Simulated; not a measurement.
# Ta3W: the cost of one run

Computed with an electronic-structure code (DFT PBE, scalar-relativistic, plane waves, PAW, unless a step's input says otherwise).

### Step 1. Starting point

The structure is orthorhombic, space group Pmmm (No. 47). The conventional cell has a = 2.881 Å, b = 4.074 Å, c = 5.761 Å, α = 90.00°, β = 90.00°, γ = 90.00°. Around Ta (site symmetry mm2) lie 8 Ta at 2.88 Å and 4 W at 2.88 Å. Around Ta (site symmetry mmm) lie 10 Ta at 2.88 Å and 2 W at 2.88 Å. Around W (site symmetry mmm) lie 10 Ta at 2.88 Å and 2 W at 2.88 Å.

Coordinates:

```xyz
4
Lattice="2.8806 0.0000 0.0000 0.0000 4.0737 0.0000 0.0000 0.0000 5.7611" Properties=species:S:1:pos:R:3 pbc="T T T"
Ta    1.4403    2.0369    1.4403
Ta    0.0000    0.0000    2.8806
Ta    1.4403    2.0369    4.3208
W     0.0000    0.0000    0.0000
```


### Step 2. Probe: one point on a coarse mesh

input.yaml reads:

```yaml
crystal:
  lattice:
    - [2.88055921, 0.0, 0.0]
    - [0.0, 4.07372591, 0.0]
    - [0.0, 0.0, 5.76111842]
  atoms:
    - { symbol: Ta, position: [0.5, 0.5, 0.25] }
    - { symbol: Ta, position: [0.0, 0.0, 0.5] }
    - { symbol: Ta, position: [0.5, 0.5, 0.75] }
    - { symbol: W, position: [0.0, 0.0, 0.0] }
basis:
  ecutwfc: 420
kpoints:
  mp_grid: { grid: [6, 4, 4] }
hamiltonian:
  xc: pbe
scf:
  occupations: { method: gaussian, width: 0.1 }
  lower_state_search: "off"
output:
  forces: true
  stress: true
  eigenvalues: true
```

Run with:

```sh
> dft run input.yaml --threads 1 --pin off --max-ram 2560MiB --backend cpu --events-out ev --progress --plain --runs-dir out
```

Q: Estimate wall time and peak memory on 1 thread of AMD EPYC 9R45 (Zen 5), shared host.

About 1.2 s, with a peak of 0.43 GiB.
